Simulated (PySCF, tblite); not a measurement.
# C₃H₁₁B₂NO: geometry, infrared bands and NMR shifts

Wanted: the infrared bands and NMR shifts of C₃H₁₁B₂NO (`CBOBN(C)C`), by calculation.

The runs use tblite 0.8.0 and PySCF 2.14.0, with density-fitted response routines of our own; the level of theory stands in each step. All values are computed, except where a source is named. Atoms count from 0, in the outputs and in this text.

## 1. The starting structure

18 atoms, charge 0, multiplicity 1; geometry from: force field or distance geometry start.

Bonds of the start (Å): C0–B1 1.61, B1–O2 1.47, O2–B3 1.48, B3–N4 1.52, N4–C5 1.47, N4–C6 1.46, C0–H7 1.10, C0–H8 1.12, C0–H9 1.09, B1–H10 1.18, B3–H11 1.18, C5–H12 1.13, C5–H13 1.09, C5–H14 1.11, C6–H15 1.11, C6–H16 1.11, C6–H17 1.09.

## 2. Relaxing the molecule with GFN2-xTB

The job: settings as JSON, then the geometry in Å.

```
{"job": {"kind": "relax", "xc": "GFN2-xTB", "basis": "xTB"}, "charge": 0, "multiplicity": 1}
C      2.867500    -0.432600    -0.354900
B      2.214800     0.814200     0.416900
O      0.937000     0.500800     1.074200
B      0.040500     0.102500    -0.036700
N     -1.464100     0.026900     0.166600
C     -2.028500     1.099000    -0.659700
C     -1.901400    -1.272500    -0.321800
H      3.118700    -1.185600     0.411200
H      2.104800    -0.906100    -1.022700
H      3.704300    -0.100500    -0.961000
H      2.206500     1.831100    -0.189400
H      0.404100     0.240500    -1.151900
H     -1.469000     2.024700    -0.350000
H     -3.106500     1.203900    -0.526900
H     -1.765600     0.896100    -1.721400
H     -2.399400    -1.819800     0.506800
H     -0.979100    -1.840500    -0.583600
H     -2.493400    -1.175700    -1.236900
```

Started as:

```
> OMP_NUM_THREADS=1 python probes_run.py task.json out
```

The driver reads the jobs from task.json and runs them one after another.

Output:

```text
step      E/eV     max force
  0    -584.74235    3.917
  1    -585.31071    2.390
  2    -585.58410    4.000
  3    -585.72712    0.949
  4    -585.80140    0.699
  5    -585.86855    0.553
  6    -585.89833    0.588
  7    -585.95644    0.673
  8    -586.01260    0.827
  9    -586.09963    0.778
 10    -586.18463    0.738
 11    -586.28251    0.780
 12    -586.38951    0.760
 13    -586.48019    0.660
 14    -586.55137    0.721
 15    -586.62628    0.610
 16    -586.67411    0.514
 17    -586.69577    0.617
 18    -586.71602    0.425
 19    -586.73417    0.299
 20    -586.76537    0.279
 21    -586.78386    0.352
 22    -586.81514    0.415
 23    -586.83959    0.398
 24    -586.86284    0.414
 25    -586.88129    0.407
 26    -586.89917    0.348
 27    -586.91564    0.339
 28    -586.92889    0.225
 29    -586.93694    0.212
 30    -586.94473    0.220
 31    -586.95454    0.363
 32    -586.96958    0.449
 33    -586.98591    0.315
 34    -587.00355    0.409
 35    -587.01839    0.296
 36    -587.04269    0.439
 37    -587.06175    0.470
 38    -587.09391    0.598
 39    -587.12491    0.494
 40    -587.16561    0.616
 41    -587.19898    0.735
 42    -587.25334    0.748
 43    -587.29711    0.458
 44    -587.33900    0.603
 45    -587.37013    0.546
 46    -587.40735    0.534
 47    -587.44306    0.712
 48    -587.47606    0.531
 49    -587.50979    0.419
 50    -587.54031    0.362
 51    -587.56315    0.432
 52    -587.58926    0.333
 53    -587.60476    0.309
 54    -587.62060    0.338
 55    -587.64145    0.424
 56    -587.66792    0.497
 57    -587.68782    0.446
 58    -587.69922    0.323
 59    -587.70734    0.265
 60    -587.71540    0.266
 61    -587.72357    0.252
 62    -587.72907    0.220
 63    -587.73413    0.202
 64    -587.74053    0.226
 65    -587.74979    0.264
 66    -587.76138    0.297
 67    -587.77512    0.259
 68    -587.78910    0.233
 69    -587.80099    0.219
 70    -587.81030    0.231
 71    -587.81895    0.272
 72    -587.82787    0.262
 73    -587.83907    0.242
 74    -587.84730    0.191
 75    -587.85107    0.114
 76    -587.85317    0.097
 77    -587.85476    0.080
 78    -587.85605    0.068
 79    -587.85738    0.060
 80    -587.85826    0.066
 81    -587.85931    0.079
 82    -587.86064    0.077
 83    -587.86190    0.079
 84    -587.86294    0.078
 85    -587.86388    0.076
 86    -587.86525    0.073
 87    -587.86688    0.064
 88    -587.86827    0.071
 89    -587.86923    0.077
 90    -587.87017    0.069
 91    -587.87169    0.083
 92    -587.87449    0.107
 93    -587.87820    0.157
 94    -587.88175    0.212
 95    -587.88556    0.271
 96    -587.89154    0.190
 97    -587.89906    0.185
 98    -587.90708    0.189
 99    -587.91368    0.215
100    -587.91912    0.207
101    -587.91931    0.247
102    -587.92529    0.180
103    -587.92812    0.182
104    -587.93328    0.150
105    -587.93906    0.141
106    -587.94321    0.162
107    -587.94768    0.154
108    -587.95073    0.124
109    -587.94732    0.350
110    -587.95524    0.136
111    -587.95680    0.117
112    -587.95953    0.119
113    -587.96212    0.111
114    -587.96435    0.100
115    -587.96657    0.091
116    -587.96832    0.132
117    -587.97045    0.108
118    -587.97357    0.184
119    -587.97666    0.143
120    -587.97933    0.141
121    -587.98258    0.138
122    -587.98614    0.149
123    -587.99004    0.155
124    -587.99332    0.094
125    -587.99505    0.080
126    -587.99639    0.075
127    -587.99779    0.101
128    -587.99898    0.080
129    -588.00027    0.076
130    -588.00133    0.120
131    -588.00215    0.071
132    -588.00322    0.060
133    -588.00432    0.065
134    -588.00596    0.084
135    -588.00777    0.104
136    -588.00913    0.094
137    -588.01003    0.065
138    -588.01056    0.070
139    -588.01112    0.073
140    -588.01152    0.057
141    -588.01181    0.039
142    -588.01207    0.040
143    -588.01235    0.042
144    -588.01264    0.036
145    -588.01297    0.039
146    -588.01334    0.047
147    -588.01373    0.060
148    -588.01418    0.062
149    -588.01475    0.086
150    -588.01542    0.089
151    -588.01602    0.059
152    -588.01638    0.038
153    -588.01657    0.028
154    -588.01668    0.023
155    -588.01679    0.024
156    -588.01687    0.020
157    -588.01694    0.017
158    -588.01700    0.017
159    -588.01706    0.016
160    -588.01711    0.016
161    -588.01717    0.017
162    -588.01723    0.020
163    -588.01733    0.026
164    -588.01746    0.033
165    -588.01763    0.043
166    -588.01784    0.049
167    -588.01811    0.054
168    -588.01846    0.050
169    -588.01895    0.073
170    -588.01968    0.096
171    -588.01985    0.161
172    -588.02118    0.039
173    -588.02173    0.036
174    -588.02225    0.079
175    -588.02259    0.064
176    -588.02301    0.054
177    -588.02334    0.064
178    -588.02345    0.044
179    -588.02368    0.038
180    -588.02385    0.035
181    -588.02402    0.036
182    -588.02421    0.034
183    -588.02442    0.068
184    -588.02467    0.059
185    -588.02480    0.062
186    -588.02497    0.022
187    -588.02506    0.021
188    -588.02518    0.015
189    -588.02523    0.016
190    -588.02528    0.015
191    -588.02531    0.010
192    -588.02533    0.007
```

Relaxation path: (not every step is listed)

| step | energy from step 0 (eV) | largest force (eV/Å) |
| --- | --- | --- |
| 0 | 0.0000 | 3.9165 |
| 1 | -0.5684 | 2.3902 |
| 2 | -0.8418 | 3.9997 |
| 3 | -0.9848 | 0.9490 |
| 4 | -1.0590 | 0.6995 |
| 5 | -1.1262 | 0.5529 |
| 6 | -1.1560 | 0.5876 |
| 7 | -1.2141 | 0.6728 |
| 8 | -1.2703 | 0.8267 |
| 25 | -2.1389 | 0.4071 |
| 42 | -2.5110 | 0.7483 |
| 59 | -2.9650 | 0.2647 |
| 76 | -3.1108 | 0.0974 |
| 93 | -3.1359 | 0.1565 |
| 110 | -3.2129 | 0.1365 |
| 127 | -3.2554 | 0.1007 |
| 144 | -3.2703 | 0.0358 |
| 161 | -3.2748 | 0.0168 |
| 178 | -3.2811 | 0.0439 |
| 187 | -3.2827 | 0.0213 |
| 188 | -3.2828 | 0.0151 |
| 189 | -3.2829 | 0.0159 |
| 190 | -3.2829 | 0.0151 |
| 191 | -3.2830 | 0.0104 |
| 192 | -3.2830 | 0.0070 |

Close pairs (by a distance rule), those that changed most:

| bond | before (Å) | after (Å) | change (Å) |
| --- | --- | --- | --- |
| B1–O2 | 1.471 | 1.300 | -0.171 |
| O2–B3 | 1.482 | 1.328 | -0.154 |
| B3–N4 | 1.520 | 1.405 | -0.115 |
| C5–H12 | 1.125 | 1.087 | -0.038 |
| C0–H8 | 1.119 | 1.088 | -0.031 |
| C6–H16 | 1.114 | 1.086 | -0.028 |
| N4–C5 | 1.467 | 1.445 | -0.022 |
| C5–H14 | 1.112 | 1.096 | -0.017 |

The next job starts from the end point, and lists it.

## 3. Vibrational analysis with GFN2-xTB

The job: settings as JSON, then the geometry in Å.

```
{"job": {"kind": "ir", "xc": "GFN2-xTB", "basis": "xTB"}, "charge": 0, "multiplicity": 1}
C      2.875482     0.285382     0.630684
B      2.103453     0.801559    -0.672286
O      1.060767     0.182490    -1.141211
B      0.004681    -0.590201    -1.367737
N     -1.234570    -0.324968    -0.760354
C     -1.451819     0.759287     0.169696
C     -2.426878    -1.102464    -0.992927
H      2.898241     1.056924     1.397814
H      2.422812    -0.604055     1.062770
H      3.912617     0.053078     0.397931
H      2.488778     1.773918    -1.232802
H      0.097643    -1.495672    -2.115992
H     -0.530816     1.323325     0.295828
H     -1.768356     0.373437     1.145322
H     -2.232561     1.433564    -0.199624
H     -2.783932    -1.551542    -0.059388
H     -2.216007    -1.895658    -1.704815
H     -3.228293    -0.472085    -1.394087
```

Output:

```text
mode    cm-1     km/mol
  1      41.1      0.38
  2      58.9      0.36
  3      80.9      0.35
  4     135.4      1.30
  5     149.3      1.24
  6     174.9      0.02
  7     227.6      0.14
  8     281.8      0.79
  9     316.7      7.99
 10     369.6      6.77
 11     403.2      3.83
 12     508.7      4.03
 13     643.7     11.05
 14     764.7     72.20
 15     786.3     22.09
 16     854.8      5.56
 17     890.9    112.59
 18     967.2     57.31
 19     985.6      3.32
 20    1047.6      5.00
 21    1066.5      3.44
 22    1096.5      0.14
 23    1118.3    190.66
 24    1136.7      3.04
 25    1200.0     68.18
 26    1236.3     39.12
 27    1379.1     24.25
 28    1401.2    141.47
 29    1411.7      4.43
 30    1433.2     53.42
 31    1476.2      0.01
 32    1484.6      9.31
 33    1492.7      7.37
 34    1496.8     85.68
 35    1498.5      4.92
 36    1509.7     15.34
 37    1554.4    837.61
 38    2475.3    252.79
 39    2549.8    184.19
 40    2907.3    102.73
 41    2909.6      8.65
 42    2933.5     19.12
 43    2940.8    126.40
 44    3018.6     41.03
 45    3030.1     42.65
 46    3034.7     32.43
 47    3039.7     17.50
 48    3046.5     32.08
```

The strongest bands and the atoms that carry them (share of the mass-weighted mode):

| cm⁻¹ | km/mol | atoms |
| --- | --- | --- |
| 891 | 112.6 | B1 27 %, H10 19 %, H9 19 %, H7 17 % |
| 1118 | 190.7 | H10 34 %, H11 15 % |
| 1401 | 141.5 | N4 26 %, H12 15 %, B3 12 %, C5 12 % |
| 1554 | 837.6 | O2 48 %, B1 29 %, B3 14 % |
| 2475 | 252.8 | H10 93 % |
| 2550 | 184.2 | H11 92 % |
| 2907 | 102.7 | H15 35 %, H17 35 %, H13 11 %, H14 10 % |
| 2941 | 126.4 | H14 27 %, H13 24 %, H17 23 %, H15 23 % |

## 4. Shielding tensors: PBE0/pcSseg-1

Same as in step 3 but for these lines:

```diff
@@ -1,2 +1,2 @@
-{"job": {"kind": "ir", "xc": "GFN2-xTB", "basis": "xTB"}, "charge": 0, "multiplicity": 1}
+{"job": {"kind": "nmr", "xc": "PBE0", "basis": "pcSseg-1"}, "charge": 0, "multiplicity": 1}
 C      2.875482     0.285382     0.630684
```

Method: GIAO PBE0/pcSseg-1 NMR shielding, non-relativistic, gas phase.

Output:

```text
coarse grid: 14400 points
cycle   1  E = -300.1920328904  dE =  7.272e-01  |g| = 6.790e-01  |ddm| = 3.455e+00
cycle   2  E = -300.0921166397  dE =  9.992e-02  |g| = 1.006e+00  |ddm| = 1.178e+00
cycle   3  E = -300.2826341552  dE = -1.905e-01  |g| = 1.287e-01  |ddm| = 7.471e-01
cycle   4  E = -300.2857073642  dE = -3.073e-03  |g| = 4.049e-02  |ddm| = 1.012e-01
cycle   5  E = -300.2860486022  dE = -3.412e-04  |g| = 1.377e-02  |ddm| = 3.435e-02
cycle   6  E = -300.2860859902  dE = -3.739e-05  |g| = 3.894e-03  |ddm| = 1.073e-02
cycle   7  E = -300.2860890826  dE = -3.092e-06  |g| = 5.676e-04  |ddm| = 2.817e-03
final grid: 137336 points
cycle   8  E = -300.3343529639  dE = -4.726e-05  |g| = 1.104e-02  |ddm| = 2.534e-02
cycle   9  E = -300.3343270494  dE =  2.591e-05  |g| = 1.620e-02  |ddm| = 1.662e-02
cycle  10  E = -300.3343787605  dE = -5.171e-05  |g| = 1.944e-03  |ddm| = 9.908e-03
cycle  11  E = -300.3343795860  dE = -8.255e-07  |g| = 2.279e-04  |ddm| = 1.499e-03
cycle  12  E = -300.3343795954  dE = -9.392e-09  |g| = 8.592e-05  |ddm| = 2.248e-04
cycle  13  E = -300.3343795971  dE = -1.743e-09  |g| = 2.865e-05  |ddm| = 1.029e-04
cycle  14  E = -300.3343795973  dE = -1.671e-10  |g| = 8.942e-06  |ddm| = 2.398e-05
converged SCF energy = -300.3343795973

GIAO shielding tensors (ppm)
atom      isotropic    diamagn.    paramagn.     s11        s22        s33       span
  0 C      175.208     255.262     -80.054    157.497    172.982    195.144     37.647
  1 B       56.680     193.953    -137.274      4.819     59.816    105.403    100.584
  2 O       73.549     393.963    -320.414    -49.207     74.955    194.898    244.106
  3 B       79.589     200.710    -121.120     52.197     88.739     97.832     45.635
  4 N      172.819     327.521    -154.702     83.226    216.960    218.270    135.043
  5 C      149.947     249.542     -99.595    125.014    141.513    183.314     58.299
  6 C      144.939     242.592     -97.653    123.180    126.764    184.873     61.693
  7 H       31.126      31.375      -0.250     28.030     29.089     36.259      8.229
  8 H       31.595      34.595      -3.000     27.844     30.937     36.005      8.161
  9 H       31.074      28.751       2.324     27.817     28.523     36.884      9.066
 10 H       26.071      29.916      -3.845     24.321     25.398     28.494      4.173
 11 H       27.264      32.158      -4.893     24.393     27.499     29.901      5.507
 12 H       28.329      34.020      -5.691     23.023     29.582     32.382      9.359
 13 H       29.338      32.372      -3.034     25.689     26.672     35.653      9.964
 14 H       29.365      30.747      -1.382     25.298     26.890     35.907     10.608
 15 H       28.979      28.723       0.256     24.815     26.837     35.286     10.471
 16 H       28.377      28.628      -0.251     24.437     27.031     33.663      9.227
 17 H       29.006      27.411       1.596     24.904     26.710     35.404     10.500
```

Run time: 46 s. Hardware: 1 thread of Arm Neoverse N1, shared host; peak memory 0.78 GiB.

The references, computed at this level on geometries of the same kind, shield at (ppm): ¹H TMS 31.72, ¹³C TMS 186.9, ¹⁵N NH3 267.7, ¹⁷O H2O 336.1, ¹¹B BF3·OEt2 100.1. Their shielding less the atom's gives the shift. The references are single molecules in the gas phase, so shifts against H2O, NH3, PH3, H3PO4 or CFCl3 are not on the usual liquid scales and can be off by tens of ppm. Atoms listed in one row are averaged.

| atoms | environment | σ (ppm) | δ (ppm) | δ scaled to CDCl3 |
| --- | --- | --- | --- | --- |
| C5, C6 | methyl carbon bonded to N | 147.4 | 39.5 | 36.6 |
| C0 | methyl carbon bonded to B | 175.2 | 11.7 | 9.5 |
| H10 | hydrogen on a boron bonded to C, O | 26.07 | 5.65 | – |
| H11 | hydrogen on a boron bonded to N, O | 27.26 | 4.45 | – |
| H12, H13, H14, H15, H16, H17 | hydrogen on a methyl carbon bonded to N | 28.90 | 2.82 | 2.76 |
| H7, H8, H9 | hydrogen on a methyl carbon bonded to B | 31.27 | 0.45 | 0.53 |
| B1 | boron bonded to C, O, H | 56.7 | 43.4 | – |
| B3 | boron bonded to N, O, H | 79.6 | 20.5 | – |
| O2 | oxygen bonded to 2 B | 73.5 | 262.5 | – |
| N4 | nitrogen bonded to 2 C, B | 172.8 | 94.9 | – |

The scaled column applies a straight-line fit of computed shieldings to shifts measured in CDCl3 (root-mean-square error 0.16 ppm for H, 1.9 ppm for C).

Charges from the same density, by scheme (e):

| atoms | Mulliken | IAO | Hirshfeld | ESP fit |
| --- | --- | --- | --- | --- |
| C0 | -0.54 | -0.60 | -0.20 | -0.61 |
| B1 | 0.36 | 0.29 | 0.21 | 0.65 |
| O2 | -0.38 | -0.35 | -0.17 | -0.38 |
| B3 | 0.42 | 0.23 | 0.18 | 0.19 |
| N4 | -0.65 | -0.25 | -0.12 | 0.04 |
| C5, C6 | -0.08 | -0.30 | -0.06 | -0.39 |

Mayer bond orders: C0–B1 1.00, B1–O2 1.22, O2–B3 1.05, B3–N4 1.24, N4–C5 0.96, N4–C6 0.97.

## 5. Outcome

| quantity | value |
| --- | --- |
| strongest single infrared mode (GFN2-xTB) | 1554 cm⁻¹, 838 km/mol |
| zero-point energy (GFN2-xTB) | 92.3 kcal/mol |
| ¹³C shifts against TMS (PBE0/pcSseg-1, means over atoms taken as alike) | 39.5, 11.7 ppm |
| ¹H shifts against TMS (PBE0/pcSseg-1, means over atoms taken as alike) | 5.65, 4.45, 2.82, 0.45 ppm |
| ¹¹B shifts against BF3·OEt2 (PBE0/pcSseg-1) | 43.4, 20.5 ppm |
| ¹⁷O shifts against H2O (PBE0/pcSseg-1) | 262.5 ppm |
| ¹⁵N shifts against NH3 (PBE0/pcSseg-1) | 94.9 ppm |

What this shows: The optimisation took 192 steps and gained 3.283 eV; among the close pairs (by a distance rule), B1–O2 changed most, from 1.471 to 1.300 Å. No mode is imaginary among the 48: a minimum at this level. The strongest single mode, at 1554 cm⁻¹, moves mainly O2 and B1. GFN2-xTB is a fitted tight-binding method: band positions and strengths are rough. Its intensities can rank the bands wrongly. At PBE0/pcSseg-1: Shielding is most anisotropic at O2 (span 244 ppm, paramagnetic term -320 ppm).
